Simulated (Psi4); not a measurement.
**B3LYP/def2-TZVPD (density fitting, core potential, sweep point 5) run of SnNH4Cl (SMILES [NH2][SnH2][Cl])**

What is the vertical ionisation energy of SnNH4Cl at B3LYP/def2-TZVPD (density fitting, core potential, sweep point 5)? The job is set up through a Python script.

Program for the calculation: Psi4 1.11.

4 further runs of the same task are left out: 4 set aside as unsound or not needed. Runs told in other sessions of the task aren't counted.

## (1) The molecule

SnNH4Cl has 7 atoms, charge 0, and is taken as a singlet. SMILES: `[NH2][SnH2][Cl]`. Geometry: relaxed at PBE0-D4/def2-TZVP. This is one conformer, not always the lowest.

Bond lengths: N1–Sn2 2.002 Å, Sn2–Cl3 2.335 Å, N1–H4 1.009 Å, N1–H5 1.009 Å, Sn2–H6 1.700 Å, Sn2–H7 1.700 Å. Angles: N1–Sn2–Cl3 106.6°, N1–Sn2–H6 110.9°, N1–Sn2–H7 110.9°, Cl3–Sn2–H6 105.3°, Cl3–Sn2–H7 105.3°, Sn2–N1–H4 116.4°, Sn2–N1–H5 116.4°, H6–Sn2–H7 117.0°, H4–N1–H5 109.9°.

## (2) The energy at B3LYP/def2-TZVPD (density fitting, core potential, sweep point 5)

The input, calc.py:

```python
import psi4

psi4.set_memory('1600 MB')
psi4.set_num_threads(1)
psi4.core.set_output_file('run.log', False)

geom = psi4.geometry("""
0 1
N     -1.83832557    -0.03798350    -1.57829926
Sn     1.06259300     0.07823466     0.84867600
Cl     1.59946419    -4.03173069     2.36404738
H     -3.40812107     0.91746203    -1.07052985
H     -1.42938884     0.31218276    -3.40717620
H      0.32654467     1.84588448     3.42909703
H      3.80288485     0.78763785    -0.67217558
units au
symmetry c1
""")

options = {'basis': 'def2-TZVPD', 'puream': True, 'scf_type': 'df', 'dft_radial_points': 75, 'dft_spherical_points': 302}
psi4.set_options(options)

E, wfn = psi4.energy("b3lyp", molecule=geom, return_wfn=True)
print('E =', round(E, 9))
```

Command:

```bash
$ python calc.py
```

run.log:

```text
[...]
    !!!  WARNING: ECP capability is in beta. Please check occupations closely.  !!!
[...]
  Running in c1 symmetry.
[...]
  Nuclear repulsion =  186.923705874778818
[...]
  Multiplicity = 1
[...]
  Nalpha       = 25
  Nbeta        = 25
[...]
    Number of basis functions: 175
[...]
   @DF-RKS iter   1:  -731.21741851698027   -8.09042e-01   6.74404e-03 DIIS/ADIIS
[...]
   @DF-RKS iter   9:  -731.82639858589050   -2.46561e-07   8.83317e-07 DIIS
[...]
    Orbital Energies [Eh]
    ---------------------
    Doubly Occupied:
       1A   -101.496335     2A    -14.311631     3A     -9.429383
       4A     -7.188477     5A     -7.183453     6A     -7.183357
       7A     -5.126555     8A     -3.469370     9A     -3.466002
      10A     -3.465953    11A     -1.057591    12A     -1.054300
      13A     -1.052027    14A     -1.048376    15A     -1.047503
      16A     -0.842800    17A     -0.790461    18A     -0.529398
      19A     -0.494264    20A     -0.388631    21A     -0.362024
      22A     -0.359759    23A     -0.308829    24A     -0.304252
      25A     -0.273781
[...]
  @DF-RKS Final Energy:  -731.82639858589050
   => Energetics <=
    Nuclear Repulsion Energy =            186.9237058747788183
    One-Electron Energy =               -1461.5872480426164657
    Two-Electron Energy =                 587.1541427199098280
    DFT Exchange-Correlation Energy =     -44.3169991379625827
    Empirical Dispersion Energy =           0.0000000000000000
    VV10 Nonlocal Energy =                  0.0000000000000000
    Total Energy =                       -731.8263985858905016
[...]
 Multipole Moments:
 ------------------------------------------------------------------------------------
     Multipole            Electronic (a.u.)      Nuclear  (a.u.)        Total (a.u.)
 ------------------------------------------------------------------------------------
 L = 1.  Multiply by 2.5417464519 to convert [e a0] to [Debye]
 Dipole X            :          8.2070303           -8.3750827           -0.1680524
 Dipole Y            :         27.4179572          -26.1362595            1.2816977
 Dipole Z            :         -0.1255405           -0.3481298           -0.4736703
 Magnitude           :                                                    1.3767186
[...]
```

Standard output:

```text
E = -731.826398586
```

Wall time 14 s (1 thread of Intel Xeon Platinum 8488C (Sapphire Rapids), shared host); peak memory 0.95 GiB.

## (3) The doublet cation

The input, clh4nsn.py:

```python
import psi4

psi4.set_memory(1600000000)
psi4.set_num_threads(1)
psi4.core.set_output_file('output.dat', False)

molecule = psi4.geometry("""
1 2
N     -1.83832557    -0.03798350    -1.57829926
Sn     1.06259300     0.07823466     0.84867600
Cl     1.59946419    -4.03173069     2.36404738
H     -3.40812107     0.91746203    -1.07052985
H     -1.42938884     0.31218276    -3.40717620
H      0.32654467     1.84588448     3.42909703
H      3.80288485     0.78763785    -0.67217558
units bohr
symmetry c1
""")

options = {'basis': 'def2-TZVPD', 'reference': 'uks', 'puream': True, 'scf_type': 'df', 'dft_radial_points': 75, 'dft_spherical_points': 302, 'maxiter': 100}
psi4.set_options(options)

e_tot, wfn = psi4.energy('b3lyp', molecule=molecule, return_wfn=True)
print(f'b3lyp energy: {e_tot:.10f} Eh')
for k, v in sorted(psi4.core.scalar_variables().items()):
    print(f'{k:45s} {v:18.10f}')
```

Command:

```bash
$ python clh4nsn.py
```

output.dat:

```text
[...]
    !!!  WARNING: ECP capability is in beta. Please check occupations closely.  !!!
[...]
  Running in c1 symmetry.
[...]
  Nuclear repulsion =  186.923705874778818
[...]
  Multiplicity = 2
[...]
  Nalpha       = 25
  Nbeta        = 24
[...]
    Number of basis functions: 175
[...]
   @DF-UKS iter   1:  -730.80550519732765   -3.97129e-01   6.68916e-03 DIIS/ADIIS
[...]
   @DF-UKS iter  16:  -731.46443977750425   -1.62796e-07   8.95374e-07 DIIS
[...]
   @S^2 Observed:                7.569368509E-01
[...]
    Orbital Energies [Eh]
    ---------------------
    Alpha Occupied:
       1A   -101.695214     2A    -14.653132     3A     -9.626483
       4A     -7.387991     5A     -7.380277     6A     -7.379320
       7A     -5.344480     8A     -3.687846     9A     -3.685348
      10A     -3.681479    11A     -1.283395    12A     -1.272457
      13A     -1.267948    14A     -1.264793    15A     -1.264314
      16A     -1.161343    17A     -0.984469    18A     -0.792866
      19A     -0.767134    20A     -0.655606    21A     -0.626345
      22A     -0.560046    23A     -0.545830    24A     -0.499215
      25A     -0.489645
    Alpha Virtual:
[...]
  @DF-UKS Final Energy:  -731.46443977750425
   => Energetics <=
    Nuclear Repulsion Energy =            186.9237058747788183
    One-Electron Energy =               -1450.3568394347500998
    Two-Electron Energy =                 576.0359197309782076
    DFT Exchange-Correlation Energy =     -44.0672259485111084
    Empirical Dispersion Energy =           0.0000000000000000
    VV10 Nonlocal Energy =                  0.0000000000000000
    Total Energy =                       -731.4644397775042535
  UHF NO Occupations:
  HONO-2 :   23  A 1.9993212
  HONO-1 :   24  A 1.9978944
[...]
 Multipole Moments:
 ------------------------------------------------------------------------------------
     Multipole            Electronic (a.u.)      Nuclear  (a.u.)        Total (a.u.)
 ------------------------------------------------------------------------------------
 L = 1.  Multiply by 2.5417464519 to convert [e a0] to [Debye]
 Dipole X            :          6.9475624           -8.3750827           -1.4275203
 Dipole Y            :         27.6288510          -26.1362595            1.4925915
 Dipole Z            :         -1.2509594           -0.3481298           -1.5990892
 Magnitude           :                                                    2.6120356
[...]
```

Standard output:

```text
b3lyp energy: -731.4644397775 Eh
CURRENT ENERGY                                   -731.4644397775
CURRENT REFERENCE ENERGY                         -731.4644397775
DD SOLVATION ENERGY                                 0.0000000000
DFT FUNCTIONAL TOTAL ENERGY                      -731.4644397775
DFT TOTAL ENERGY                                 -731.4644397775
DFT VV10 ENERGY                                     0.0000000000
DFT XC ENERGY                                     -44.0672259485
GRID ELECTRONS ALPHA                               24.9999913796
GRID ELECTRONS BETA                                23.9999878555
GRID ELECTRONS TOTAL                               48.9999792351
NUCLEAR REPULSION ENERGY                          186.9237058748
ONE-ELECTRON ENERGY                             -1450.3568394348
PCM POLARIZATION ENERGY                             0.0000000000
PE ENERGY                                           0.0000000000
SCF ITERATION ENERGY                             -731.4644397775
SCF ITERATIONS                                     16.0000000000
SCF TOTAL ENERGY                                 -731.4644397775
TWO-ELECTRON ENERGY                               576.0359197310
XC GRID RADIAL POINTS                              75.0000000000
XC GRID SPHERICAL POINTS                          302.0000000000
XC GRID TOTAL POINTS                           152957.0000000000
```

Wall time 39 s (1 thread of Intel Xeon Platinum 8488C (Sapphire Rapids), shared host); peak memory 0.96 GiB.

## (4) Results

At B3LYP/def2-TZVPD (density fitting, core potential, sweep point 5):

| quantity | value |
| --- | --- |
| singlet SnNH4Cl: total energy | -731.82640 Eh |
| singlet SnNH4Cl: dipole moment | 3.50 D |
| singlet SnNH4Cl: HOMO energy | -7.45 eV |
| singlet SnNH4Cl: LUMO energy | -0.95 eV |
| singlet SnNH4Cl: HOMO–LUMO gap | 6.50 eV |
| doublet cation: total energy | -731.46444 Eh |
| doublet cation: HOMO energy (highest over α and β) | -13.25 eV |
| doublet cation: LUMO energy (lowest over α and β) | -12.21 eV |
| doublet cation: ⟨S²⟩ | 0.757 |
| vertical ionisation energy (to the doublet cation) | 9.849 eV |

What this shows: Removing an electron at fixed nuclei costs 9.85 eV (227 kcal/mol). The negative HOMO energy of the first species, 7.45 eV, lies 2.40 eV below that difference.
